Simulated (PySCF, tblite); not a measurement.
# C5H11BO: geometry, infrared bands and NMR shifts

What infrared bands and NMR shifts should C5H11BO (`CCB1CCOC1`) show?

The runs use tblite 0.8.0 and PySCF 2.14.0, with density-fitted response routines of our own; the level of theory stands in each step. All values are computed, except where a source is named. Atoms count from 0, in the outputs and in this text.

### Step 1. The starting structure

18 atoms, charge 0, multiplicity 1; geometry from: force field or distance geometry start.

Bonds of the start (Å): C0–C1 1.51, C1–B2 1.57, B2–C3 1.60, C3–C4 1.50, C4–O5 1.38, O5–C6 1.39, C6–B2 1.60, C0–H7 1.12, C0–H8 1.11, C0–H9 1.08, C1–H10 1.13, C1–H11 1.10, C3–H12 1.12, C3–H13 1.11, C4–H14 1.12, C4–H15 1.12, C6–H16 1.10, C6–H17 1.10.

### Step 2. Relaxing the molecule with GFN2-xTB

Job settings and geometry (Å):

```
{"job": {"kind": "relax", "xc": "GFN2-xTB", "basis": "xTB"}, "charge": 0, "multiplicity": 1}
C      2.458200     0.088000    -0.233300
C      1.326300    -0.901900    -0.072900
B     -0.039900    -0.344600    -0.605300
C     -1.518100    -0.925900    -0.445500
C     -2.304500     0.325200    -0.165300
O     -1.683800     1.370700    -0.825800
C     -0.311400     1.234800    -0.687300
H      3.114000     0.075100     0.676000
H      2.015000     1.106800    -0.264500
H      3.076100    -0.101400    -1.104400
H      1.208400    -1.070100     1.036400
H      1.529500    -1.884400    -0.521900
H     -1.591500    -1.676800     0.378100
H     -1.888300    -1.375500    -1.391300
H     -2.409500     0.554900     0.922700
H     -3.321500     0.241600    -0.625100
H      0.240700     1.593300    -1.570800
H      0.091700     1.696400     0.223600
```

On the command line:

```sh
$ OMP_NUM_THREADS=1 python probes_run.py task.json out
```

This one command runs all jobs of the session in turn.

What it wrote:

```text
step      E/eV     max force
  0    -586.90742    2.129
  1    -587.12292    1.020
  2    -587.18222    0.683
  3    -587.23165    0.501
  4    -587.25849    0.446
  5    -587.27768    0.344
  6    -587.29539    0.346
  7    -587.31297    0.322
  8    -587.32497    0.233
  9    -587.33248    0.187
 10    -587.33910    0.206
 11    -587.34654    0.238
 12    -587.35464    0.249
 13    -587.36269    0.230
 14    -587.37027    0.209
 15    -587.37790    0.272
 16    -587.38556    0.238
 17    -587.39244    0.192
 18    -587.39850    0.211
 19    -587.40428    0.248
 20    -587.40989    0.248
 21    -587.41465    0.152
 22    -587.41781    0.122
 23    -587.41981    0.092
 24    -587.42176    0.118
 25    -587.42407    0.131
 26    -587.42642    0.118
 27    -587.42879    0.109
 28    -587.43154    0.129
 29    -587.43503    0.174
 30    -587.43885    0.173
 31    -587.44222    0.122
 32    -587.44496    0.103
 33    -587.44780    0.138
 34    -587.45143    0.163
 35    -587.45546    0.153
 36    -587.45810    0.170
 37    -587.46007    0.211
 38    -587.46314    0.139
 39    -587.46607    0.096
 40    -587.46851    0.131
 41    -587.47087    0.112
 42    -587.47338    0.127
 43    -587.47607    0.108
 44    -587.47832    0.104
 45    -587.47980    0.095
 46    -587.48087    0.082
 47    -587.48156    0.103
 48    -587.48269    0.078
 49    -587.48374    0.083
 50    -587.48532    0.075
 51    -587.48618    0.075
 52    -587.48730    0.056
 53    -587.48803    0.049
 54    -587.48863    0.054
 55    -587.48920    0.062
 56    -587.48984    0.066
 57    -587.49056    0.061
 58    -587.49143    0.067
 59    -587.49244    0.072
 60    -587.49349    0.085
 61    -587.49442    0.070
 62    -587.49510    0.064
 63    -587.49552    0.044
 64    -587.49581    0.057
 65    -587.49608    0.038
 66    -587.49636    0.031
 67    -587.49653    0.035
 68    -587.49673    0.027
 69    -587.49686    0.028
 70    -587.49698    0.024
 71    -587.49708    0.017
 72    -587.49716    0.017
 73    -587.49721    0.017
 74    -587.49725    0.020
 75    -587.49730    0.023
 76    -587.49738    0.025
 77    -587.49748    0.024
 78    -587.49759    0.023
 79    -587.49770    0.028
 80    -587.49784    0.034
 81    -587.49799    0.042
 82    -587.49815    0.040
 83    -587.49831    0.029
 84    -587.49846    0.038
 85    -587.49863    0.036
 86    -587.49879    0.024
 87    -587.49889    0.021
 88    -587.49895    0.018
 89    -587.49899    0.013
 90    -587.49903    0.013
 91    -587.49905    0.010
 92    -587.49907    0.009
```

Relaxation path: (not every step is listed)

```csv
step,energy from step 0 (eV),largest force (eV/Å)
0,0.0000,2.1287
1,-0.2155,1.0201
2,-0.2748,0.6835
3,-0.3242,0.5010
4,-0.3511,0.4462
5,-0.3703,0.3437
6,-0.3880,0.3463
7,-0.4055,0.3216
8,-0.4176,0.2335
15,-0.4705,0.2720
22,-0.5104,0.1225
29,-0.5276,0.1739
36,-0.5507,0.1704
43,-0.5687,0.1077
50,-0.5779,0.0747
57,-0.5831,0.0614
64,-0.5884,0.0570
71,-0.5897,0.0170
78,-0.5902,0.0233
85,-0.5912,0.0359
87,-0.5915,0.0206
88,-0.5915,0.0180
89,-0.5916,0.0134
90,-0.5916,0.0134
91,-0.5916,0.0105
92,-0.5916,0.0086
```

Distances of close pairs at the start and the end, largest changes first:

| bond | before (Å) | after (Å) | change (Å) |
| --- | --- | --- | --- |
| O5–C6 | 1.386 | 1.431 | +0.045 |
| C3–C4 | 1.504 | 1.539 | +0.035 |
| C0–H7 | 1.121 | 1.088 | -0.033 |
| C1–H10 | 1.128 | 1.095 | -0.033 |
| C4–O5 | 1.384 | 1.413 | +0.029 |
| C3–H12 | 1.117 | 1.089 | -0.028 |
| C4–H15 | 1.119 | 1.092 | -0.027 |
| C0–H8 | 1.111 | 1.087 | -0.024 |

The next job starts from the end point, and lists it.

### Step 3. Infrared spectrum with GFN2-xTB

Job settings and geometry (Å):

```
{"job": {"kind": "ir", "xc": "GFN2-xTB", "basis": "xTB"}, "charge": 0, "multiplicity": 1}
C      2.571257     0.007433    -0.261984
C      1.343633    -0.846141     0.065588
B     -0.049366    -0.207808    -0.274936
C     -1.462737    -0.913733    -0.292254
C     -2.429566     0.282179    -0.346427
O     -1.757556     1.355694    -0.973381
C     -0.365228     1.295646    -0.648655
H      3.486894    -0.499856     0.035365
H      2.523677     0.961365     0.257122
H      2.623023     0.204658    -1.329756
H      1.355189    -1.070618     1.137698
H      1.446903    -1.819118    -0.422979
H     -1.699705    -1.582845     0.532986
H     -1.557332    -1.501725    -1.209318
H     -2.716435     0.571402     0.677905
H     -3.338044     0.093756    -0.922295
H      0.178669     1.707325    -1.502740
H     -0.162034     1.968705     0.201644
```

What it wrote:

```text
mode    cm-1     km/mol
  1      41.6      0.38
  2     102.3      2.55
  3     150.0      0.49
  4     191.4     10.16
  5     207.1      0.43
  6     296.9      0.32
  7     356.1      0.57
  8     498.1      2.67
  9     593.1      3.98
 10     610.7      3.22
 11     674.5     14.34
 12     761.8      3.54
 13     818.2     95.93
 14     929.4     27.50
 15     941.4     14.87
 16     975.7     35.40
 17     981.4     37.98
 18    1006.8      0.17
 19    1048.4     45.49
 20    1060.2      6.81
 21    1110.6     73.07
 22    1140.0     41.54
 23    1147.4      2.69
 24    1168.1     31.78
 25    1208.9     53.01
 26    1228.3      2.81
 27    1235.0     10.26
 28    1272.3     29.92
 29    1314.7     24.70
 30    1324.0     22.99
 31    1415.7      0.29
 32    1441.8     13.43
 33    1443.8     13.01
 34    1457.5     10.73
 35    1489.5      0.76
 36    1508.0      3.08
 37    1510.0      2.97
 38    2814.8     41.21
 39    2834.1     94.37
 40    2933.0     25.24
 41    2950.2     14.43
 42    2953.9     42.09
 43    2965.6     26.51
 44    2969.0     53.50
 45    3009.8     33.72
 46    3025.0     50.86
 47    3039.8     46.49
 48    3044.8     30.17
```

Which atoms move in the most intense modes:

| cm⁻¹ | km/mol | atoms |
| --- | --- | --- |
| 818 | 95.9 | B2 22 %, C3 12 %, C6 11 % |
| 1048 | 45.5 | B2 24 %, C1 20 %, C0 15 % |
| 1111 | 73.1 | B2 29 %, C1 17 %, C0 13 % |
| 1209 | 53.0 | H15 31 %, H14 13 % |
| 2834 | 94.4 | H14 90 % |
| 2969 | 53.5 | H15 86 % |
| 3025 | 50.9 | H7 89 % |
| 3040 | 46.5 | H9 46 %, H8 45 % |

### Step 4. NMR shieldings: PBE0/pcSseg-1

The job, as its differences from that of step 3:

```diff
@@ -1,2 +1,2 @@
-{"job": {"kind": "ir", "xc": "GFN2-xTB", "basis": "xTB"}, "charge": 0, "multiplicity": 1}
+{"job": {"kind": "nmr", "xc": "PBE0", "basis": "pcSseg-1"}, "charge": 0, "multiplicity": 1}
 C      2.571257     0.007433    -0.261984
```

Method: GIAO PBE0/pcSseg-1 NMR shielding, non-relativistic, gas phase.

What it wrote:

```text
coarse grid: 14424 points
cycle   1  E = -296.6857166858  dE =  7.386e-01  |g| = 6.282e-01  |ddm| = 3.600e+00
cycle   2  E = -296.6343773895  dE =  5.134e-02  |g| = 8.358e-01  |ddm| = 1.360e+00
cycle   3  E = -296.7707541370  dE = -1.364e-01  |g| = 1.026e-01  |ddm| = 8.551e-01
cycle   4  E = -296.7725268439  dE = -1.773e-03  |g| = 3.630e-02  |ddm| = 9.282e-02
cycle   5  E = -296.7728195029  dE = -2.927e-04  |g| = 4.916e-03  |ddm| = 3.326e-02
cycle   6  E = -296.7728243670  dE = -4.864e-06  |g| = 6.194e-04  |ddm| = 4.836e-03
final grid: 137552 points
cycle   7  E = -296.8236194705  dE = -3.575e-05  |g| = 1.256e-02  |ddm| = 2.957e-02
cycle   8  E = -296.8235905917  dE =  2.888e-05  |g| = 1.786e-02  |ddm| = 2.037e-02
cycle   9  E = -296.8236510668  dE = -6.048e-05  |g| = 1.560e-03  |ddm| = 1.252e-02
cycle  10  E = -296.8236515807  dE = -5.139e-07  |g| = 1.437e-04  |ddm| = 1.481e-03
cycle  11  E = -296.8236515850  dE = -4.334e-09  |g| = 3.007e-05  |ddm| = 1.630e-04
cycle  12  E = -296.8236515852  dE = -1.922e-10  |g| = 8.569e-06  |ddm| = 3.925e-05
converged SCF energy = -296.8236515852

GIAO shielding tensors (ppm)
atom      isotropic    diamagn.    paramagn.     s11        s22        s33       span
  0 C      174.750     245.999     -71.250    164.371    173.441    186.436     22.065
  1 C      167.045     252.229     -85.185    146.034    171.701    183.399     37.365
  2 B        4.494     186.518    -182.023    -46.083    -40.669    100.235    146.318
  3 C      153.922     255.212    -101.290    137.748    153.245    170.772     33.024
  4 C      112.730     245.312    -132.582     67.263    103.040    167.886    100.623
  5 O      294.602     395.734    -101.132    210.009    293.883    379.915    169.906
  6 C      111.971     253.254    -141.284     82.775     98.769    154.368     71.593
  7 H       30.500      27.839       2.660     25.371     28.422     37.706     12.336
  8 H       30.647      30.312       0.335     26.536     29.509     35.895      9.359
  9 H       30.697      29.793       0.904     26.890     28.853     36.349      9.458
 10 H       30.353      31.684      -1.331     25.324     29.780     35.955     10.631
 11 H       29.906      31.306      -1.400     24.788     29.911     35.020     10.231
 12 H       30.235      32.063      -1.828     26.472     29.172     35.060      8.588
 13 H       30.252      31.247      -0.995     25.493     29.106     36.156     10.662
 14 H       27.936      30.041      -2.106     22.499     27.744     33.564     11.066
 15 H       27.140      28.500      -1.360     22.560     26.464     32.395      9.834
 16 H       27.217      31.165      -3.948     22.544     26.695     32.411      9.867
 17 H       27.761      31.079      -3.318     22.270     27.732     33.282     11.013
```

Wall time 46 s (1 thread of Arm Neoverse N1, shared host); peak memory 0.78 GiB.

The references, computed at this level on geometries of the same kind, shield at (ppm): 1H TMS 31.72, 13C TMS 186.9, 17O H2O 336.1, 11B BF3·OEt2 100.1. Their shielding less the atom's gives the shift. The references are single molecules in the gas phase, so shifts against H2O, NH3, PH3, H3PO4 or CFCl3 are not on the usual liquid scales and can be off by tens of ppm. Atoms listed in one row are averaged.

```csv
atoms,environment,σ (ppm),δ (ppm),δ scaled to CDCl3
C6,sp3 CH2 bonded to B and O,112.0,75.0,71.2
C4,sp3 CH2 bonded to O,112.7,74.2,70.5
C3,sp3 CH2 bonded to B,153.9,33.0,30.3
C1,sp3 CH2 bonded to B,167.0,19.9,17.5
C0,methyl carbon,174.7,12.2,10.0
"H16, H17",hydrogen on an sp3 CH2 bonded to B and O,27.49,4.23,4.09
"H14, H15",hydrogen on an sp3 CH2 bonded to O,27.54,4.18,4.05
"H10, H11",hydrogen on an sp3 CH2 bonded to B,30.13,1.59,1.60
"H12, H13",hydrogen on an sp3 CH2 bonded to B,30.24,1.47,1.49
"H7, H8, H9",hydrogen on a methyl carbon,30.61,1.10,1.14
B2,"boron bonded to 3 C, in a 5-membered ring",4.5,95.6,–
O5,ether oxygen,294.6,41.5,–
```

The scaled column applies a straight-line fit of computed shieldings to shifts measured in CDCl3 (root-mean-square error 0.16 ppm for H, 1.9 ppm for C).

The run also stored atomic charges by several schemes (e):

```
atoms  Mulliken    IAO  Hirshfeld  ESP fit
   C0     -0.27  -0.41      -0.12    -0.13
   C1     -0.50  -0.40      -0.14    -0.17
   B2      0.54   0.32       0.21     0.41
   C3     -0.53  -0.43      -0.15    -0.56
   C4      0.08  -0.04       0.00     0.36
   O5     -0.53  -0.41      -0.17    -0.56
   C6     -0.15  -0.21      -0.08     0.26
```

Mayer bond orders: C0–C1 1.07, C1–B2 1.00, B2–C3 0.96, C3–C4 1.05, C4–O5 0.94, O5–C6 0.89, C6–B2 1.02.

Ring of atoms B2, C3, C4, O5, C6: NICS(0) -1.1, NICS(1) -2.6, NICS(1)zz -4.3 ppm (means of both faces).

### Step 5. Summary of results

| quantity | value |
| --- | --- |
| strongest single infrared mode (GFN2-xTB) | 818 cm⁻¹, 96 km/mol |
| zero-point energy (GFN2-xTB) | 96.1 kcal/mol |
| 13C shifts against TMS (PBE0/pcSseg-1) | 75.0, 74.2, 33.0, 19.9, 12.2 ppm |
| 1H shifts against TMS (PBE0/pcSseg-1, means over atoms taken as alike) | 4.23, 4.18, 1.59, 1.47, 1.10 ppm |
| 11B shifts against BF3·OEt2 (PBE0/pcSseg-1) | 95.6 ppm |
| 17O shifts against H2O (PBE0/pcSseg-1) | 41.5 ppm |

**Reading.** Relaxing lowered the energy by 0.592 eV in 92 steps; the close pair that moved most is O5–C6, from 1.386 to 1.431 Å. No mode is imaginary among the 48: a minimum at this level. The strongest single mode, at 818 cm⁻¹, has its largest shares on B2, C3 and C6 (the list is cut at 3 atoms). Unscaled tight-binding wavenumbers are off by several per cent, some by more. Its intensities can rank the bands wrongly. The most deshielded carbon is C6 (sp3 CH2 bonded to B and O), at 75.0 ppm: pulled downfield by the heteroatom. H16, H17 (mean) (hydrogen on an sp3 CH2 bonded to B and O) lies farthest downfield among hydrogen, at 4.23 ppm; its carbon carries O, an electronegative neighbour. At PBE0/pcSseg-1: Shielding is most anisotropic at O5 (span 170 ppm, paramagnetic term -101 ppm).
